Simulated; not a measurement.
# Zn3N4: what a guessed cell relaxes into

Where does this trial cell of Zn3N4 go when cell and atoms are let free?

Computed with an electronic-structure code (DFT PBE, scalar-relativistic, plane waves, PAW, unless a step's input says otherwise).

3 further runs of the same task are left out: 2 that didn't finish, 1 set aside as unsound or not needed.

### Step 1. Starting point

It takes space group Pm-3m (No. 221, cubic). The conventional cell has a = 4.100 Å, b = 4.100 Å, c = 4.100 Å, α = 90.00°, β = 90.00°, γ = 90.00°. Zn (site symmetry 4/mmm) is surrounded by 6 N at 2.05 Å. Around N (site symmetry m-3m) lie 6 Zn at 2.05 Å. N (site symmetry 4/mmm) is surrounded by 4 Zn at 2.05 Å.

As a file:

```cif
data_structure
_symmetry_space_group_name_H-M 'Pm-3m'
_symmetry_Int_Tables_number 221
_cell_length_a 4.0996
_cell_length_b 4.0996
_cell_length_c 4.0996
_cell_angle_alpha 90.000
_cell_angle_beta 90.000
_cell_angle_gamma 90.000
_cell_volume 68.90
loop_
_atom_site_label
_atom_site_type_symbol
_atom_site_symmetry_multiplicity
_atom_site_Wyckoff_symbol
_atom_site_fract_x
_atom_site_fract_y
_atom_site_fract_z
_atom_site_occupancy
Zn1 Zn 3 c 0.50000 0.50000 0.00000 1
N1 N 1 b 0.50000 0.50000 0.50000 1
N2 N 3 d 0.50000 0.00000 0.00000 1
```

A structure generator made this guess: species swapped into a database cell of W3N4 (Pm-3m, No. 221), with Zn on the W sites. Its size is a rough estimate.

### Step 2. A first look at the guess

File input.yaml:

```yaml
crystal:
  lattice:
    - [4.0995938, 0.0, 0.0]
    - [0.0, 4.0995938, 0.0]
    - [0.0, 0.0, 4.0995938]
  atoms:
    - { symbol: Zn, position: [0.5, 0.5, 0.0] }
    - { symbol: Zn, position: [0.0, 0.5, 0.5] }
    - { symbol: Zn, position: [0.5, 0.0, 0.5] }
    - { symbol: "N", position: [0.5, 0.5, 0.5] }
    - { symbol: "N", position: [0.5, 0.0, 0.0] }
    - { symbol: "N", position: [0.0, 0.5, 0.0] }
    - { symbol: "N", position: [0.0, 0.0, 0.5] }
basis:
  ecutwfc: 420
kpoints:
  mp_grid: { grid: [4, 4, 4] }
hamiltonian:
  xc: pbe
scf:
  occupations: { method: gaussian, width: 0.1 }
  lower_state_search: "off"
output:
  forces: true
  stress: true
  eigenvalues: true
```

Command:

```bash
$ dft run input.yaml --threads 1 --pin off --max-ram 2048MiB --backend cpu --events-out ev --progress --plain --runs-dir out
```

Log, shortened:

```text
[...]
SCF converged after 7 iterations
Free energy (F): -11483.118937 eV
[...]
E sigma→0 (E₀):  -11483.102413 eV
Entropy (-TS):   -0.033048 eV (-4.721 meV/atom)
Fermi energy:    9.634135 eV
[...]
--- Forces (eV/Å), atoms counted from 1 ---
  atom   1  Zn     0.00000000    -0.00000000     0.00000000
  atom   2  Zn     0.00000000    -0.00000000    -0.00000000
  atom   3  Zn     0.00000000    -0.00000000    -0.00000000
  atom   4  N      0.00000000    -0.00000000     0.00000000
  atom   5  N     -0.00000000    -0.00000000    -0.00000000
  atom   6  N      0.00000000     0.00000000     0.00000000
  atom   7  N      0.00000000     0.00000000     0.00000000
[...]
--- Stress (GPa, compression-positive) ---
       13.304523       0.000000       0.000000
        0.000000      13.304523      -0.000000
        0.000000       0.000000      13.304523
  P = ⅓ Tr σ = 13.3045 GPa (133.045 kbar)
--- Band table (eV; the first three rows and the last of 10) ---
[...]
```

Wall time 0.9 s (1 thread of Intel Xeon 6975P-C (Granite Rapids), shared host); peak memory 0.35 GiB.

From the probe: pressure 13.3 GPa, largest force 0.00 eV/Å, gap on this mesh none (metal). A guess like this is first relaxed loosely on the coarse mesh.

[end of part 1 of 3]
